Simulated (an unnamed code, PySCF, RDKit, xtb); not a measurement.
# Which structure has the formula CH6Si2Te?, part 2 of 3

Given the formula CH6Si2Te and nothing else, which arrangement of the atoms is the most stable in the gas at 298.15 K, and what are its properties?

xtb, the unnamed code and PySCF; isolated molecules.

### 7 Ranking at r2SCAN-D4/def2-SVP

```
label     spin  r2SCAN-D4/def2-SVP (kcal/mol)  r2SCAN-D4/def2-SVP, relaxed (kcal/mol)     time
c081a  singlet                            0.0                                     0.0     17 s
c008a  singlet                            5.2                                     5.7     17 s
c775a  singlet                           19.6                                    17.5  2.5 min
c398a  singlet                           19.8                                    20.0     23 s
```

c081a: Bond lengths: C1–Si2 1.897 Å, C1–Si3 1.897 Å, Si2–Te4 2.530 Å, Si3–Te4 2.530 Å, C1–H5 1.103 Å, C1–H6 1.103 Å, Si2–H7 1.494 Å, Si2–H8 1.494 Å, Si3–H9 1.494 Å, Si3–H10 1.494 Å. Some angles: C1–Si2–Te4 95.6°, Si2–C1–Si3 99.2°, C1–Si3–Te4 95.6°, Si2–Te4–Si3 69.6°, C1–Si2–H7 113.4°, C1–Si2–H8 113.5°, Te4–Si2–H7 112.8°, Te4–Si2–H8 112.8°, Si2–C1–H5 112.5°, Si2–C1–H6 112.3°.

c008a: Bond lengths: C1–Si2 1.876 Å, Si2–Si3 2.286 Å, Si2–Te4 2.529 Å, Si3–Te4 2.528 Å, C1–H5 1.102 Å, C1–H6 1.102 Å, C1–H7 1.100 Å, Si2–H8 1.492 Å, Si3–H9 1.491 Å, Si3–H10 1.492 Å. Some angles: C1–Si2–Si3 122.1°, C1–Si2–Te4 117.2°, Si3–Si2–Te4 63.1°, Si2–Si3–Te4 63.2°, Si2–Te4–Si3 53.7°, C1–Si2–H8 112.7°, Si3–Si2–H8 118.5°, Te4–Si2–H8 114.0°, Si2–C1–H5 110.2°, Si2–C1–H6 110.6°.

c775a: Bond lengths: C1–Si2 1.878 Å, Si2–Si3 2.350 Å, Si2–Te4 2.315 Å, C1–H5 1.104 Å, C1–H6 1.104 Å, C1–H7 1.100 Å, Si3–H8 1.498 Å, Si3–H9 1.490 Å, Si3–H10 1.498 Å. Some angles: C1–Si2–Si3 112.1°, C1–Si2–Te4 125.0°, Si3–Si2–Te4 123.0°, Si2–C1–H5 110.0°, Si2–C1–H6 110.1°, Si2–C1–H7 111.2°, Si2–Si3–H8 109.5°, Si2–Si3–H9 110.2°, Si2–Si3–H10 109.5°, H5–C1–H6 107.2°.

c398a: Bond lengths: C1–Si2 1.898 Å, C1–Si3 1.864 Å, Si3–Te4 2.303 Å, Si2–H5 1.493 Å, Si2–H6 1.491 Å, Si2–H7 1.494 Å, C1–H8 1.106 Å, C1–H9 1.103 Å, Si3–H10 1.496 Å. Some angles: Si2–C1–Si3 113.4°, C1–Si3–Te4 127.0°, C1–Si2–H5 109.7°, C1–Si2–H6 109.8°, C1–Si2–H7 109.7°, Si2–C1–H8 107.7°, Si2–C1–H9 108.3°, Si3–C1–H8 108.9°, Si3–C1–H9 109.6°, C1–Si3–H10 109.1°.

### 8 Harmonic analysis of the finalists

The lowest few in one piece go on as finalists (c398a drops out). Harmonic vibrations at r2SCAN-D4/def2-SVP test each finalist and give the zero-point energy and the thermal terms. The first, c081a:

Input file input.yaml:

```yaml
crystal:
  periodic: [false, false, false]
  atoms:
    - {symbol: C, position_ang: [0.417795, -0.097592, -1.266291]}
    - {symbol: Si, position_ang: [0.782276, 1.695366, -0.764511]}
    - {symbol: Si, position_ang: [1.515598, -0.994221, -0.005257]}
    - {symbol: Te, position_ang: [2.400531, 1.107922, 1.089109]}
    - {symbol: H, position_ang: [-0.648235, -0.357947, -1.158909]}
    - {symbol: H, position_ang: [0.716161, -0.309828, -2.306358]}
    - {symbol: H, position_ang: [-0.420868, 2.430917, -0.271277]}
    - {symbol: H, position_ang: [1.413804, 2.502737, -1.851358]}
    - {symbol: H, position_ang: [0.749246, -1.860635, 0.940206]}
    - {symbol: H, position_ang: [2.592236, -1.819374, -0.631265]}
basis:
  gaussian: {orbitals: def2-SVP}
scf: {lower_state_search: off}
hamiltonian: {xc: {name: r2SCAN}, dispersion: d4}
phonons: {}
```

The run is started by

```sh
$ dft run input.yaml --threads 2 --pin off --max-ram 4350MiB --events-out events.jsonl --progress --plain --runs-dir runs
```

What it wrote (excerpt; [...] marks lines left out):

```text
Warning: RAYON_NUM_THREADS=2 ignored (pool sized by the plan → 2); use --threads N
Functional definition: r2SCAN
  name "r2SCAN"
[...]
1218 factors; their error is unknown
[...]
mean field -24179.34952923 eV, -888.5747058474 hartree, gradient 2.0e-6 eV, S^2 0.000000; 0 other end points of the search recorded, 0 dependent functions left out
[...]
reference -24179.34953962 eV, -888.5747062293 hartree; 32, 32 occupied and 74, 74 virtual orbitals, 1218 factors
[...]
1218 factors; their error is unknown
[...]
WARN: phonons: modes at or below zero, which the zero-point energy, F, S and C_V leave out: 1, the lowest at -42.92 cm⁻¹. A minimum has none, and a first-order saddle one
[...]
Atom 8 at     0.749246    -1.860635     0.940206 Å, force    -0.000665     0.001530     0.002035 eV/Å
Atom 9 at     2.592236    -1.819374    -0.631265 Å, force     0.001858     0.001390    -0.000560 eV/Å
Dipole moment:    -0.232477    -0.141821    -0.277852 e Å
Vibrations: -42.92 253.15 318.97 372.96 455.77 478.46 546.01 611.01 652.61 667.14 738.50 747.08 857.09 943.48 959.13 976.44 999.78 1359.84 2205.20 2210.33 2214.56 2215.37 3065.20 3137.21 cm⁻¹, zero-point energy 1.672878 eV
Checks for a lower state left out: stability, starts, cluster_reference, orbital_swaps, neighbouring_geometries, increment
```

Wall time 1.8 min (2 threads of Intel Xeon at 2.70GHz, shared host).

### 9 c081a is a saddle point: moving off it

The lowest mode of c081a is imaginary, 43i cm⁻¹. The structure is pushed 0.25 Å along it and relaxed again.

Input file input.yaml:

```yaml
basis:
  gaussian:
    orbitals: def2-SVP
crystal:
  periodic: [false, false, false]
  atoms:
    - {symbol: C, position_ang: [0.490717, -0.089290, -1.331538]}
    - {symbol: Si, position_ang: [0.750276, 1.703949, -0.742198]}
    - {symbol: Si, position_ang: [1.482630, -0.994749, 0.021707]}
    - {symbol: Te, position_ang: [2.407801, 1.111072, 1.081181]}
    - {symbol: H, position_ang: [-0.575454, -0.401512, -1.390263]}
    - {symbol: H, position_ang: [0.957713, -0.248778, -2.327929]}
    - {symbol: H, position_ang: [-0.503524, 2.318557, -0.186777]}
    - {symbol: H, position_ang: [1.318929, 2.605853, -1.779328]}
    - {symbol: H, position_ang: [0.617490, -1.774572, 0.969221]}
    - {symbol: H, position_ang: [2.545999, -1.904036, -0.503851]}
hamiltonian:
  xc: r2scan
  dispersion: d4
scf:
  lower_state_search: off
relax:
  f_tol: 0.003
```

The run is started by

```sh
$ dft run input.yaml --threads 2 --pin off --max-ram 4350MiB --events-out events.jsonl --progress --plain --runs-dir runs
```

What it wrote (excerpt; [...] marks lines left out):

```text
Warning: RAYON_NUM_THREADS=2 ignored (pool sized by the plan → 2); use --threads N
[...]
[... 2 set-up lines as earlier in the session ...]
[...]
1218 factors; their error is unknown
[...]
mean field -24179.34424684 eV, -888.5745117233 hartree, gradient 1.3e-6 eV, S^2 0.000000; 0 other end points of the search recorded, 0 dependent functions left out
[...]
reference -24179.34425717 eV, -888.5745121030 hartree; 32, 32 occupied and 74, 74 virtual orbitals, 1218 factors
[...]
Atom 6 at    -0.506050     2.199844    -0.074060 Å, force    -0.000251     0.000131    -0.000159 eV/Å
Atom 7 at     1.174108     2.675463    -1.756767 Å, force    -0.000113    -0.000089    -0.000359 eV/Å
Atom 8 at     0.538173    -1.629641     1.008146 Å, force    -0.000238    -0.000474    -0.000163 eV/Å
Atom 9 at     2.451327    -2.008295    -0.433138 Å, force    -0.000336    -0.000280    -0.000460 eV/Å
Dipole moment:    -0.216785    -0.140697    -0.288618 e Å
Checks for a lower state left out: stability, starts, cluster_reference, orbital_swaps, neighbouring_geometries, increment
```

It took 30 s on 2 threads of Intel Xeon at 2.70GHz, shared host.

The energy changes by -0.08 kcal/mol.

### 10 Thermal terms of the finalists

At 298.15 K and 1 atm, ideal gas, rigid rotor and harmonic oscillator:

```
label                SMILES     spin  point group  lowest mode (cm⁻¹)  zero-point (kcal/mol)  G − E (kcal/mol)
c081a   C1[SiH2][Te][SiH2]1  singlet           Cs                  57                   38.7              18.5
c008a  C[Si@@H]1[SiH2][Te]1  singlet           C1                 135                   39.7              18.8
c775a    C[Si]([SiH3])=[Te]  singlet           Cs                  37                   39.0              16.8
```

Chiral structures get −RT ln 2 for their mirror image.

### 11 Last filter: a higher level

Each finalist gets a single point at CCSD(T)/def2-SVP + MP2/def2-TZVPP - MP2/def2-SVP.

c081a, CCSD(T)/def2-SVP:

Input file input.yaml:

```yaml
crystal:
  periodic: [false, false, false]
  atoms:
    - {symbol: C, position_ang: [0.531618, -0.090514, -1.359593]}
    - {symbol: Si, position_ang: [0.734580, 1.685285, -0.727743]}
    - {symbol: Si, position_ang: [1.463089, -0.986547, 0.027238]}
    - {symbol: Te, position_ang: [2.537026, 1.109513, 0.952104]}
    - {symbol: H, position_ang: [-0.509273, -0.418293, -1.515132]}
    - {symbol: H, position_ang: [1.077980, -0.210321, -2.310830]}
    - {symbol: H, position_ang: [-0.506050, 2.199844, -0.074060]}
    - {symbol: H, position_ang: [1.174108, 2.675463, -1.756767]}
    - {symbol: H, position_ang: [0.538173, -1.629641, 1.008146]}
    - {symbol: H, position_ang: [2.451327, -2.008295, -0.433138]}
basis:
  gaussian:
    orbitals: def2-SVP
total_charge: 0
correlation:
  method: ccsd_t
  frozen_orbitals: {Si: 5, Te: 4, C: 1, H: 0}
```

The run is started by

```sh
$ dft run input.yaml --threads 2 --pin off --max-ram 4350MiB --events-out events.jsonl --progress --plain --runs-dir runs
```

What it wrote (excerpt; [...] marks lines left out):

```text
Warning: RAYON_NUM_THREADS=2 ignored (pool sized by the plan → 2); use --threads N
Functional definition: HF
  name "HF"
[...]
1121 factors; integrals over basis functions are off by at most 1.2e-3 eV
[...]
mean field -24110.67092140 eV, -886.0508135616 hartree, gradient 2.8e-6 eV, S^2 0.000000; 0 other end points of the search recorded, 0 dependent functions left out
15 core orbitals not correlated: weight in the atoms' cores, before any rotation towards them, 1.000 or more for the frozen orbitals, at most 0.000 for the correlated occupied ones
reference -24110.67092140 eV, -886.0508135616 hartree; 17, 17 occupied and 74, 74 virtual orbitals, 1121 factors
second order -12.32869401 eV of doubles, -0.00000000 eV of singles
cycle   1  -13.27859044 eV  change   -9.5e-1 eV  update   9.3e-2
[...]
cycle   8  -13.77107162 eV  change   -2.2e-5 eV  update   3.2e-5
perturbative correction -0.46094289 eV, -0.0169393389 hartree
Total energy: -24124.90293591 eV, -886.5738304481 hartree
```

Wall time 8.1 s (2 threads of Intel Xeon at 2.70GHz, shared host).

### 12 c081a at MP2/def2-TZVPP

input.yaml, as its differences from that of step 11:

```diff
@@ -14,7 +14,3 @@
 basis:
-  gaussian:
-    orbitals: def2-SVP
-total_charge: 0
-correlation:
-  method: ccsd_t
-  frozen_orbitals: {Si: 5, Te: 4, C: 1, H: 0}
+  gaussian: {orbitals: def2-TZVPP}
+correlation: {method: mp2, frozen_orbitals: {Si: 5, Te: 4, C: 1, H: 0}}
```

The run is started by

```sh
$ dft run input.yaml --threads 2 --pin off --max-ram 4350MiB --events-out events.jsonl --progress --plain --runs-dir runs
```

What it wrote (excerpt; [...] marks lines left out):

```text
Warning: RAYON_NUM_THREADS=2 ignored (pool sized by the plan → 2); use --threads N
[... 2 set-up lines as earlier in the session ...]
[...]
1603 factors; integrals over basis functions are off by at most 1.2e-3 eV
[...]
mean field -24117.78516483 eV, -886.3122571854 hartree, gradient 4.6e-6 eV, S^2 0.000000; 0 other end points of the search recorded, 0 dependent functions left out
15 core orbitals not correlated: weight in the atoms' cores, before any rotation towards them, 1.000 or more for the frozen orbitals, at most 0.000 for the correlated occupied ones
reference -24117.78516483 eV, -886.3122571854 hartree; 17, 17 occupied and 217, 217 virtual orbitals, 1603 factors
second order -23.99028432 eV of doubles, -0.00000000 eV of singles
Total energy: -24141.77544915 eV, -887.1938838730 hartree
```

Wall time 9 s (2 threads of Intel Xeon at 2.70GHz, shared host); peak memory 0.68 GiB.

### 13 c008a at CCSD(T)/def2-SVP

Input file input.yaml:

```yaml
crystal:
  periodic: [false, false, false]
  atoms:
    - symbol: C
      position_ang: [0.139360, 0.278587, -2.179435]
    - symbol: Si
      position_ang: [0.441539, -0.217203, -0.395632]
    - symbol: Si
      position_ang: [2.094718, 0.732303, 0.864930]
    - symbol: Te
      position_ang: [2.477939, -1.639978, 0.079650]
    - symbol: H
      position_ang: [-0.604345, 1.090991, -2.227801]
    - symbol: H
      position_ang: [-0.244324, -0.576122, -2.758754]
    - symbol: H
      position_ang: [1.072642, 0.624788, -2.647518]
    - symbol: H
      position_ang: [-0.798405, -0.683414, 0.291093]
    - symbol: H
      position_ang: [1.960261, 0.908357, 2.339295]
    - symbol: H
      position_ang: [3.008581, 1.752070, 0.273005]
basis:
  gaussian:
    orbitals: def2-SVP
correlation:
  method: ccsd_t
  frozen_orbitals: {Si: 5, Te: 4, C: 1, H: 0}
```

The run is started by

```sh
$ dft run input.yaml --threads 2 --pin off --max-ram 4350MiB --events-out events.jsonl --progress --plain --runs-dir runs
```

What it wrote (excerpt; [...] marks lines left out):

```text
Warning: RAYON_NUM_THREADS=2 ignored (pool sized by the plan → 2); use --threads N
[... 2 set-up lines as earlier in the session ...]
[...]
1126 factors; integrals over basis functions are off by at most 1.2e-3 eV
[...]
mean field -24110.22428724 eV, -886.0344000591 hartree, gradient 1.7e-6 eV, S^2 0.000000; 0 other end points of the search recorded, 0 dependent functions left out
15 core orbitals not correlated: weight in the atoms' cores, before any rotation towards them, 1.000 or more for the frozen orbitals, at most 0.000 for the correlated occupied ones
reference -24110.22428724 eV, -886.0344000591 hartree; 17, 17 occupied and 74, 74 virtual orbitals, 1126 factors
second order -12.43123911 eV of doubles, -0.00000000 eV of singles
cycle   1  -13.38101109 eV  change   -9.5e-1 eV  update   9.8e-2
[...]
cycle   9  -13.88107155 eV  change    7.2e-6 eV  update   1.5e-5
perturbative correction -0.48475386 eV, -0.0178143759 hartree
Total energy: -24124.59011265 eV, -886.5623344054 hartree
```

Wall time 11 s (2 threads of Intel Xeon at 2.70GHz, shared host).

For c775a the log finds that unrestricted Hartree-Fock orbitals lie lower, a sign to watch the closed-shell reference there.

### 14 Putting it together

Energies in kcal/mol from c081a; G adds the thermal terms to the CCSD(T)/def2-SVP + MP2/def2-TZVPP - MP2/def2-SVP energy. The columns left of the relaxed level are at the tight-binding geometries.

```
label                SMILES     spin  GFN2-xTB  HF/STO-3G  r2SCAN-D4/def2-SVP  r2SCAN-D4/def2-SVP, relaxed  HF/def2-SVP  MP2/def2-SVP  CCSD(T)/def2-SVP + MP2/def2-TZVPP - MP2/def2-SVP     G  share at equilibrium     T1
c081a   C1[SiH2][Te][SiH2]1  singlet       0.0        0.0                 0.0                          0.0          0.0           0.0                                               0.0   0.0               100.0 %  0.010
c008a  C[Si@@H]1[SiH2][Te]1  singlet      23.3       26.7                 5.2                          5.7         10.3           7.9                                               8.1   8.4               < 0.1 %  0.011
c775a    C[Si]([SiH3])=[Te]  singlet      13.3       42.4                19.6                         17.5         18.5          17.6                                              19.1  17.4               < 0.1 %  0.017
```

Lowest found: c081a, `C1[SiH2][Te][SiH2]1`, a singlet of point group Cs. Bond lengths: C1–Si2 1.896 Å, C1–Si3 1.896 Å, Si2–Te4 2.530 Å, Si3–Te4 2.530 Å, C1–H5 1.102 Å, C1–H6 1.104 Å, Si2–H7 1.494 Å, Si2–H8 1.494 Å, Si3–H9 1.494 Å, Si3–H10 1.494 Å. Some angles: C1–Si2–Te4 94.8°, Si2–C1–Si3 98.4°, C1–Si3–Te4 94.8°, Si2–Te4–Si3 69.1°, C1–Si2–H7 112.3°, C1–Si2–H8 115.0°, Te4–Si2–H7 112.3°, Te4–Si2–H8 113.5°, Si2–C1–H5 115.3°, Si2–C1–H6 109.6°.

```xyz
10

C     0.5316   -0.0905   -1.3596
Si    0.7346    1.6853   -0.7277
Si    1.4631   -0.9865    0.0272
Te    2.5370    1.1095    0.9521
H    -0.5093   -0.4183   -1.5151
H     1.0780   -0.2103   -2.3108
H    -0.5060    2.1998   -0.0741
H     1.1741    2.6755   -1.7568
H     0.5382   -1.6296    1.0081
H     2.4513   -2.0083   -0.4331
```

(Part 2 of 3 ends here.)
